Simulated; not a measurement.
# H₂ on a two-dimensional sheet of GaN of the honeycomb type: a line through an energy map, part 2 of 2

One line of a two-coordinate grid on H₂ on a two-dimensional sheet of GaN of the honeycomb type (8 atoms of substrate and one adsorbate in a 2 × 2 cell): distance H9-H10 is varied, at height of the H2 axis above the plane of Ga1 = 1.09 Å.

DFT PBE+D3(BJ), scalar-relativistic, plane waves, PAW.

## 8. Grid point (1.495 Å, 1.09 Å)

input.yaml

```yaml
crystal:
  lattice:
    - [6.4131457442, -1.0e-10, 0.0]
    - [-3.206572872, 5.5539471327, 0.0]
    - [0.0, 0.0, 18.0]
  atoms:
    - { symbol: Ga, position: [0.1666666667, 0.3333333333, 0.2222222222] }
    - { symbol: Ga, position: [0.1666666667, 0.8333333333, 0.2222222222] }
    - { symbol: Ga, position: [0.6666666667, 0.3333333333, 0.2222222222] }
    - { symbol: Ga, position: [0.6666666667, 0.8333333333, 0.2222222222] }
    - { symbol: "N", position: [0.3333333333, 0.1666666667, 0.2222222222] }
    - { symbol: "N", position: [0.3333333333, 0.6666666667, 0.2222222222] }
    - { symbol: "N", position: [0.8333333333, 0.1666666667, 0.2222222222] }
    - { symbol: "N", position: [0.8333333333, 0.6666666667, 0.2222222222] }
    - { symbol: H, position: [0.4327055172, 0.5672944828, 0.2827777778] }
    - { symbol: H, position: [0.5672944828, 0.4327055172, 0.2827777778] }
basis:
  ecutwfc: 420
kpoints:
  mp_grid: { grid: [6, 6, 1] }
hamiltonian:
  xc: pbe
  pseudopotentials: { kind: paw, paw: { folder: soft_1 } }
  dispersion: d3bj
scf:
  occupations: { method: gaussian, width: 0.05 }
output:
  forces: true
  eigenvalues: true
efield:
  axis: 3
  dipole_correction: true
  ramp_width: 0.04
```

Launch:

```sh
$ dft run input.yaml --threads 1 --pin off --max-ram 3072MiB --backend cpu --events-out ev --progress --plain --runs-dir out
```

Standard output:

```text
Warning: RAYON_NUM_THREADS=1 ignored (pool sized by the plan → 1); use --threads N
Engine: dft, aarch64-unknown-linux-gnu
Pseudopotentials: kind: paw
Pseudopotential: Ga, paw, valence charge 13, recommended cutoff 420 eV (normal), <dir>
Pseudopotential: N, paw, valence charge 5, recommended cutoff 420 eV (normal), <dir>
Pseudopotential: H, paw, valence charge 1, recommended cutoff 420 eV (normal), <dir>
Functional definition: PBE
  parameter kappa = 0.804
  parameter beta = 0.06672455060314922
  exchange = pbe_x(kappa = kappa, mu = beta*pi^2/3)
  correlation = pbe_c(beta = beta)
Crystal: 10 atoms, lattice volume = 641.129 Å³
Basis set: ecut = 420 eV, 12553 PW (Γ), exchange–correlation on 90×90×250 points (8 copies of the dense FFT grid, shifted against one another)
Bands: 47, of which v1, the nominal top of the filled ones, is band 37 counted from 1 (36 counted from 0)
Symmetry: 2 space group operations
Space group: Cm (ITA 8), of the structure as read, at distance tolerance 8.6e-5 Å
k-points: 13 of 36 (time reversal used)
Non-local potential: Ga, projectors of the file, l = 0: 2, l = 1: 2, l = 2: 3, l = 3: 1
Non-local potential: N, projectors of the file, l = 0: 2, l = 1: 2, l = 2: 1
Non-local potential: H, projectors of the file, l = 0: 2, l = 1: 1
PAW form: soft (Blöchl's): semilocal exchange-correlation on the pseudo side does not see the compensation charge
PAW one-centre angular grid: Ga, 590 points (default); XC on 64 Gauss nodes
PAW one-centre angular grid: N, 110 points (default); XC on 64 Gauss nodes
PAW one-centre angular grid: H, 110 points (default); XC on 64 Gauss nodes
Initial density: superposition of atomic densities (neutral atoms: chi_scale 0, normalization atom)
Initial wavefunctions: pseudopotential atomic-orbital guess
Functional: x = pbe(κ = 0.804, μ = 0.2195149727645171), c = pbe(β = 0.06672455060314922)
SCF iter   1: F=—  HF=-16708.138502 eV  |F-HF|=—  |Δ(HF+E_count)|=         —  Δρ=6.98e-2  dr2=4.04e1  ethr=3.10e-3  p=-0.000 e·Å  D=-2.85e-7 V/Å  ΔV_dip=0.00 eV  dr2_dipole=5.10e-3  V_vac-E_F(+/−)=7.09/7.09 eV  ⟨swp⟩=7.0  Hψ=2758  notcnv=0  defer=2
efield: sawtooth ramp at fractional position 0.7325 (placed from the atoms, in the widest stretch of the axis that holds none; the zero of the levels goes with the place), width 0.0400; the density the first Hamiltonian is built on has a dipole p = -0.000 e·Å; the dipole correction subtracts the counter field D = -2.85e-7 V/Å, which shifts the + side's vacuum level by +0.00 eV against the − side's; the planar-averaged density in the ramp window peaks in size at 2.9e-6 e/Å³
preconditioner: auto → Resta (q_TF=auto, 1.904 Å⁻¹)  ε∞=1.7  [insulator: Δε(μ)=2.560 eV  Ē_g=15.330 eV  σ=0.050 eV  W_gap=1.00  n_scr=64 (ndim 8)  ℏωp=12.6 eV  f_vac=0.730  D(μ)=0.00/eV (n_scr^D=0)  ε∞_Penn≈1.7  vacuum switching on, ρ_ref=1.7e-2 e/Å³]
SCF iter   2: F=—  HF=-16699.075623 eV  |F-HF|=—  |Δ(HF+E_count)|=    9.06e0  Δρ=4.12e-2  dr2=8.60e0  ethr=3.10e-3  p=-0.071 e·Å  D=-1.99e-2 V/Å  ΔV_dip=0.36 eV  dr2_dipole=5.00e-4  V_vac-E_F(+/−)=3.72/3.37 eV  ⟨swp⟩=4.1  Hψ=1633  notcnv=0  defer=43
SCF iter   3: F=—  HF=-16697.202133 eV  |F-HF|=—  |Δ(HF+E_count)|=    1.87e0  Δρ=1.22e-2  dr2=8.37e-1  ethr=3.10e-3  p=-0.078 e·Å  D=-2.19e-2 V/Å  ΔV_dip=0.39 eV  dr2_dipole=1.64e-4  V_vac-E_F(+/−)=4.29/3.89 eV  ⟨swp⟩=3.0  Hψ=1342  notcnv=0  defer=45
SCF iter   4: F=—  HF=-16697.208037 eV  |F-HF|=—  |Δ(HF+E_count)|=   5.90e-3  Δρ=9.89e-3  dr2=8.56e-1  ethr=1.13e-3  p=-0.063 e·Å  D=-1.78e-2 V/Å  ΔV_dip=0.32 eV  dr2_dipole=9.03e-5  V_vac-E_F(+/−)=3.76/3.44 eV  ⟨swp⟩=3.0  Hψ=1211  notcnv=0  defer=45
SCF iter   5: F=—  HF=-16697.075655 eV  |F-HF|=—  |Δ(HF+E_count)|=   1.32e-1  Δρ=1.46e-3  dr2=1.07e-2  ethr=1.13e-3  p=-0.052 e·Å  D=-1.48e-2 V/Å  ΔV_dip=0.27 eV  dr2_dipole=4.73e-5  V_vac-E_F(+/−)=3.50/3.23 eV  ⟨swp⟩=2.7  Hψ=864  notcnv=0  defer=43
SCF iter   6: F=—  HF=-16697.075165 eV  |F-HF|=—  |Δ(HF+E_count)|=   4.89e-4  Δρ=4.51e-4  dr2=8.33e-4  ethr=1.44e-5  p=-0.058 e·Å  D=-1.63e-2 V/Å  ΔV_dip=0.29 eV  dr2_dipole=1.18e-6  V_vac-E_F(+/−)=3.52/3.23 eV  ⟨swp⟩=2.5  Hψ=1137  notcnv=0  defer=43
SCF iter   7: F=—  HF=-16697.075581 eV  |F-HF|=—  |Δ(HF+E_count)|=   4.16e-4  Δρ=1.81e-4  dr2=2.07e-4  ethr=1.13e-6  p=-0.059 e·Å  D=-1.68e-2 V/Å  ΔV_dip=0.30 eV  dr2_dipole=3.00e-7  V_vac-E_F(+/−)=3.53/3.22 eV  ⟨swp⟩=2.1  Hψ=919  notcnv=0  defer=43
SCF iter   8: F=—  HF=-16697.075611 eV  |F-HF|=—  |Δ(HF+E_count)|=   2.99e-5  Δρ=7.69e-5  dr2=3.99e-5  ethr=2.80e-7  p=-0.059 e·Å  D=-1.67e-2 V/Å  ΔV_dip=0.30 eV  dr2_dipole=1.08e-7  V_vac-E_F(+/−)=3.52/3.22 eV  ⟨swp⟩=2.0  Hψ=1005  notcnv=0  defer=43
SCF iter   9: F=—  HF=-16697.075517 eV  |F-HF|=—  |Δ(HF+E_count)|=   9.42e-5  Δρ=3.21e-5  dr2=4.56e-6  ethr=5.39e-8  p=-0.059 e·Å  D=-1.67e-2 V/Å  ΔV_dip=0.30 eV  dr2_dipole=4.90e-9  V_vac-E_F(+/−)=3.52/3.22 eV  ⟨swp⟩=2.0  Hψ=777  notcnv=0  defer=43
SCF iter  10: F=—  HF=-16697.075521 eV  |F-HF|=—  |Δ(HF+E_count)|=   3.65e-6  Δρ=1.08e-5  dr2=6.25e-7  ethr=6.16e-9  p=-0.059 e·Å  D=-1.68e-2 V/Å  ΔV_dip=0.30 eV  dr2_dipole=3.32e-8  V_vac-E_F(+/−)=3.52/3.22 eV  ⟨swp⟩=2.0  Hψ=1001  notcnv=0  defer=43
SCF iter  11: F=-16697.075521 eV  HF=-16697.075521 eV  |F-HF|=1.70e-8  |Δ(HF+E_count)|=   4.99e-7  Δρ=2.84e-6  dr2=7.72e-8  ethr=1.35e-10  p=-0.059 e·Å  D=-1.67e-2 V/Å  ΔV_dip=0.30 eV  dr2_dipole=4.75e-9  V_vac-E_F(+/−)=3.52/3.22 eV  ⟨swp⟩=18.0  Hψ=3830  notcnv=0
SCF 1 converged in 11 iterations: F = -16697.075521 eV  dr2 = 7.72e-8
SCF converged after 11 iterations
Free energy (F): -16697.075521 eV
Harris-Foulkes:  -16697.075521 eV  (|F-HF|=1.70e-8)
Internal energy: -16697.075521 eV  (E = F + TS)
E sigma→0 (E₀):  -16697.075521 eV
Fermi energy:    -1.172174 eV
Dipole field:    D = -0.016783 V/Å  (p = -0.059465 e·Å, saw-weighted, corrected)
Work function:   Φ+ = 3.5239 eV   Φ− = 3.2219 eV
Levels:          The Fermi level and band energies are counted from a zero that moves with the ramp; work functions are not
--- Per-component energies (eV) ---
  E_band       = -962.671950
  E_kinetic    = 984.158147
  E_local      = -40119.921067  (includes V_loc(G=0)·N_el)
  E_nonlocal   = -221.167806
  E_hartree    = 20333.238093
  E_xc         = -504.127246
  E_vxc        = -542.040542  (∫ρ·V_xc dr)
  E_paw        = -8490.200436  (= ΣΔE_a)
  E_vpaw       = -1729.528148  (= ΣTr[D̂ρ^β])
  E_aug_tail   = 0.000953  (compensation charges beyond the density's cutoff)
  E_efield     = 0.000499  (sawtooth field / dipole correction)
  E_vefield    = -0.639280  (∫n·V_field dr)
  E_ewald      = 11321.776714
  E_disp       = -0.833373  (pairwise vdW)
  E_smearing   = -0.000000  (= −TS)
  E_closure    = 0.000000  (closes the sum)
  Σ components = -16697.075521   (vs F -16697.075521, Δ=0.00e0)
--- Forces (eV/Å), atoms counted from 1 ---
  atom   1  Ga    -0.05523957    -1.27268448    -0.32916170
  atom   2  Ga    -0.97858637     0.56498710    -0.62927367
  atom   3  Ga     1.17304668    -0.67725882    -0.86292790
  atom   4  Ga     1.07455730     0.68418111    -0.32916170
  atom   5  N     -0.39751493    -1.58638866    -1.04129806
  atom   6  N      0.10466483    -0.06042827     0.01140786
  atom   7  N     -0.01946983     0.01124091    -0.02298399
  atom   8  N      1.17509542     1.13745236    -1.04129806
  atom   9  H      1.21380948    -0.70079323     1.13240335
  atom  10  H     -3.29035979     1.89969011     3.11273342
  max |Σ_I F_I| component: 4.40e-4 eV/Å
--- Band table (eV; the first three rows and the last of 13) ---
  k-point 0: bands = ["-19.1279", "-18.3898", "-18.1200", "-18.0459", "-16.9754", "-16.9571", "-16.9307", "-16.9074", "-16.8596", "-16.8347", "-16.8154", "-16.7999", "-16.6583", "-16.6531", "-16.6354", "-16.5447", "-16.5249", "-16.5231", "-16.4969", "-16.4614", "-16.0247", "-15.0875", "-14.8444", "-14.6492", "-10.5367", "-9.7955", "-9.7611", "-7.1121", "-6.2927", "-5.7237", "-5.4829", "-4.7192", "-4.0368", "-3.8132", "-3.8070", "-3.6747", "-3.1015", "-0.6431", "-0.2235", "1.0735", "1.4124", "1.5294", "1.6133", "1.6875", "1.7960", "2.6464", "2.9064"]
  k-point 1: bands = ["-19.0883", "-18.3866", "-18.1156", "-18.0541", "-16.9832", "-16.9535", "-16.9401", "-16.8947", "-16.8573", "-16.8365", "-16.8209", "-16.7976", "-16.6961", "-16.6479", "-16.6421", "-16.5409", "-16.5351", "-16.5243", "-16.5073", "-16.4671", "-15.9965", "-15.1578", "-14.8570", "-14.7176", "-10.3236", "-9.6190", "-9.4902", "-7.0958", "-6.4185", "-5.9984", "-5.5828", "-4.8303", "-4.5505", "-4.0773", "-3.9294", "-3.7667", "-2.6470", "-0.3425", "-0.0738", "1.2093", "1.5028", "1.5766", "1.8584", "1.9102", "1.9808", "2.8012", "2.9627"]
  k-point 2: bands = ["-19.0003", "-18.3822", "-18.1173", "-18.0652", "-17.0008", "-16.9785", "-16.9267", "-16.8600", "-16.8563", "-16.8415", "-16.8298", "-16.7830", "-16.7553", "-16.6799", "-16.6505", "-16.5507", "-16.5384", "-16.5289", "-16.5171", "-16.4815", "-15.9140", "-15.3844", "-14.8838", "-14.7623", "-9.8797", "-9.2383", "-8.7096", "-7.2585", "-6.8688", "-6.3484", "-5.8268", "-5.4215", "-4.9548", "-4.4507", "-4.1873", "-3.8602", "-2.0778", "-0.0720", "0.4462", "1.3651", "1.5347", "1.7568", "2.3392", "2.4095", "2.4948", "3.0912", "3.2464"]
  k-point 12: bands = ["-18.9676", "-18.3032", "-18.2352", "-18.0151", "-16.9819", "-16.9585", "-16.9096", "-16.9037", "-16.8677", "-16.8403", "-16.8301", "-16.8135", "-16.7557", "-16.6883", "-16.6660", "-16.5948", "-16.5505", "-16.5316", "-16.4918", "-16.4621", "-15.8106", "-15.5881", "-14.9684", "-14.6577", "-9.4379", "-9.0824", "-8.7260", "-6.9730", "-6.9136", "-6.7807", "-6.1227", "-5.5941", "-5.0556", "-4.5908", "-4.2594", "-3.7459", "-2.1205", "-0.2203", "0.9908", "1.2201", "1.4819", "1.8809", "2.4115", "2.8949", "2.9556", "3.0926", "3.2237"]
```

Wall time 66 s (1 thread of Arm Neoverse V1, shared host); peak memory 0.75 GiB.

This gives gap on the mesh 1.06 eV; ionisation potential 4.05 eV (top face), 3.75 eV (bottom face); electron affinity 2.99 eV (top face), 2.69 eV (bottom face); dipole along +c -0.059 e·Å per cell.

## 9. Grid point (1.849 Å, 1.09 Å)

Changes to input.yaml since step 8:

```diff
@@ -14,4 +14,4 @@
     - { symbol: "N", position: [0.8333333333, 0.6666666667, 0.2222222222] }
-    - { symbol: H, position: [0.4327055172, 0.5672944828, 0.2827777778] }
-    - { symbol: H, position: [0.5672944828, 0.4327055172, 0.2827777778] }
+    - { symbol: H, position: [0.4167709038, 0.5832290962, 0.2827777778] }
+    - { symbol: H, position: [0.5832290962, 0.4167709038, 0.2827777778] }
 basis:
```

Launch:

```sh
$ dft run input.yaml --threads 1 --pin off --max-ram 3072MiB --backend cpu --events-out ev --progress --plain --runs-dir out
```

Standard output, cut to the lines that bear on the results:

```text
Warning: RAYON_NUM_THREADS=1 ignored (pool sized by the plan → 1); use --threads N
[...]
[... 5 set-up lines as earlier in the session ...]
[...]
Crystal: 10 atoms, lattice volume = 641.129 Å³
Basis set: ecut = 420 eV, 12553 PW (Γ), exchange–correlation on 90×90×250 points (8 copies of the dense FFT grid, shifted against one another)
Bands: 47, of which v1, the nominal top of the filled ones, is band 37 counted from 1 (36 counted from 0)
[... 2 set-up lines as earlier in the session ...]
k-points: 13 of 36 (time reversal used)
[...]
SCF converged after 12 iterations
Free energy (F): -16696.330747 eV
[...]
E sigma→0 (E₀):  -16696.330747 eV
Fermi energy:    -1.091917 eV
Dipole field:    D = -0.019375 V/Å  (p = -0.068648 e·Å, saw-weighted, corrected)
Work function:   Φ+ = 3.4887 eV   Φ− = 3.1401 eV
Levels:          The Fermi level and band energies are counted from a zero that moves with the ramp; work functions are not
[...]
--- Forces (eV/Å), atoms counted from 1 ---
  atom   1  Ga    -0.07565738    -1.95051688    -0.50092028
  atom   2  Ga    -1.51965279     0.87737195    -0.72484044
  atom   3  Ga     1.93313901    -1.11609833    -1.60199549
  atom   4  Ga     1.65136848     1.04077965    -0.50092028
  atom   5  N     -0.70687040    -1.67645165    -1.21821932
  atom   6  N      0.81254674    -0.46912408     0.83580152
  atom   7  N      0.03758303    -0.02169857    -0.13601190
  atom   8  N      1.09841452     1.45039354    -1.21821932
[...]
--- Band table (eV; the first three rows and the last of 13) ---
[...]
```

Run time: 61 s. Hardware: 1 thread of Arm Neoverse V1, shared host; peak memory 0.75 GiB.

Read from this run: gap on the mesh 0.49 eV (a mesh can miss band crossings, so it may be none); dipole along +c -0.069 e·Å per cell.

## 10. The run at (2.235 Å, 1.09 Å)

Changes to input.yaml since step 9:

```diff
@@ -14,4 +14,4 @@
     - { symbol: "N", position: [0.8333333333, 0.6666666667, 0.2222222222] }
-    - { symbol: H, position: [0.4167709038, 0.5832290962, 0.2827777778] }
-    - { symbol: H, position: [0.5832290962, 0.4167709038, 0.2827777778] }
+    - { symbol: H, position: [0.3993958735, 0.6006041265, 0.2827777778] }
+    - { symbol: H, position: [0.6006041265, 0.3993958735, 0.2827777778] }
 basis:
```

Launch:

```sh
$ dft run input.yaml --threads 1 --pin off --max-ram 3072MiB --backend cpu --events-out ev --progress --plain --runs-dir out
```

Standard output, cut to the lines that bear on the results:

```text
[...]
SCF converged after 13 iterations
Free energy (F): -16695.786116 eV
[...]
E sigma→0 (E₀):  -16695.784754 eV
Entropy (-TS):   -0.002724 eV (-0.272 meV/atom)
Fermi energy:    -1.044363 eV
Dipole field:    D = -0.014831 V/Å  (p = -0.052546 e·Å, saw-weighted, corrected)
Work function:   Φ+ = 3.4092 eV   Φ− = 3.1424 eV
Levels:          The Fermi level and band energies are counted from a zero that moves with the ramp; work functions are not
[...]
--- Forces (eV/Å), atoms counted from 1 ---
  atom   1  Ga    -0.15737796    -2.77570143    -0.83508419
  atom   2  Ga    -2.10003627     1.21245651    -0.73426477
  atom   3  Ga     3.10193849    -1.79090502    -3.58384464
  atom   4  Ga     2.32513897     1.52414403    -0.83508419
  atom   5  N     -1.11423113    -1.64209725    -1.37993138
  atom   6  N      1.51902573    -0.87700992     2.17014905
  atom   7  N      0.19451106    -0.11230101    -0.30290465
  atom   8  N      0.86498237     1.78600109    -1.37993138
[...]
--- Band table (eV; the first three rows and the last of 13) ---
[...]
```

Run time: 62 s. Hardware: 1 thread of Arm Neoverse V1, shared host; peak memory 0.75 GiB.

This gives work function 3.41 eV (top face), 3.14 eV (bottom face); dipole along +c -0.053 e·Å per cell.

## 11. Point (2.650 Å, 1.09 Å)

Changes to input.yaml since step 10:

```diff
@@ -14,4 +14,4 @@
     - { symbol: "N", position: [0.8333333333, 0.6666666667, 0.2222222222] }
-    - { symbol: H, position: [0.3993958735, 0.6006041265, 0.2827777778] }
-    - { symbol: H, position: [0.6006041265, 0.3993958735, 0.2827777778] }
+    - { symbol: H, position: [0.3807154652, 0.6192845348, 0.2827777778] }
+    - { symbol: H, position: [0.6192845348, 0.3807154652, 0.2827777778] }
 basis:
```

Launch:

```sh
$ dft run input.yaml --threads 1 --pin off --max-ram 3072MiB --backend cpu --events-out ev --progress --plain --runs-dir out
```

Standard output, cut to the lines that bear on the results:

```text
[...]
SCF converged after 18 iterations
Free energy (F): -16695.300535 eV
[...]
E sigma→0 (E₀):  -16695.297191 eV
Entropy (-TS):   -0.006688 eV (-0.669 meV/atom)
Fermi energy:    -0.927861 eV
Dipole field:    D = -0.007654 V/Å  (p = -0.027120 e·Å, saw-weighted, corrected)
Work function:   Φ+ = 3.2161 eV   Φ− = 3.0784 eV
Levels:          The Fermi level and band energies are counted from a zero that moves with the ramp; work functions are not
[...]
--- Forces (eV/Å), atoms counted from 1 ---
  atom   1  Ga    -0.17885311    -3.42806873    -1.09417359
  atom   2  Ga    -2.53851084     1.46560991    -0.65859838
  atom   3  Ga     4.17216838    -2.40880254    -7.53803339
  atom   4  Ga     2.87936805     1.86892571    -1.09417359
  atom   5  N     -1.51110793    -1.47130279    -1.47183933
  atom   6  N      1.57761192    -0.91083466     3.22350806
  atom   7  N      0.49594479    -0.28633386    -0.52685962
  atom   8  N      0.51863163     2.04430925    -1.47183933
[...]
--- Band table (eV; the first three rows and the last of 13) ---
[...]
```

Run time: 69 s. Hardware: 1 thread of Arm Neoverse V1, shared host; peak memory 0.75 GiB.

Read from this run: work function 3.22 eV (top face), 3.08 eV (bottom face); dipole along +c -0.027 e·Å per cell.

## 12. The line in numbers

This closing draws on all 2 parts.

```
distance H9-H10 (Å)  step  energy (eV)  slope (eV per Å)  band gap on the k-mesh (eV)  dipole moment (e·Å)
              0.650     3         0.18              −4.3                         2.48                0.034
              0.750     6         0.00               0.2                         2.37                0.024
              0.919     –         0.33               3.1                         2.05                0.004
              1.181     7         1.27               3.6                         1.57               −0.029
              1.495     8         2.24               2.6                         1.06               −0.059
              1.849     9         2.99               1.7                         0.49               −0.069
              2.235    10         3.53               1.2                         0.00               −0.052
              2.650    11         4.02               1.2                         0.00               −0.027
```

Energies count from the lowest point of the line. Rows without a step come from runs not printed here or follow by symmetry. Slopes come from the forces (and the stress, where the cell changes), not from differences of energies.

```csv
run,outcome
"step 4, run with ecutwfc 30 (against step 3)","converged, 17 SCF cycles; not a sound result"
```

In words: Of the points computed the energy is lowest at 0.750 Å. The highest point computed, at 2.650 Å, lies 4.02 eV above the lowest. The gap on the mesh reads zero on part of the line; semilocal functionals close small gaps early. This is one cut through a surface in two coordinates; the map's lowest point lies off it. The gap on the mesh closes on part of the grid. The runs have no spin polarisation; an open-shell atom or a torn bond's fragment regains its moment more than about 2.3 Å from its partners, so points where that holds lie too high, by up to some tenths of an eV; an intact closed-shell molecule is not affected. Spin polarisation is off in the runs that give these values; a magnetic solution could lie lower.

Counted by bands, a gap of 0.03 eV stays open on the mesh in one run that reads as metallic: the smearing reaches across it.
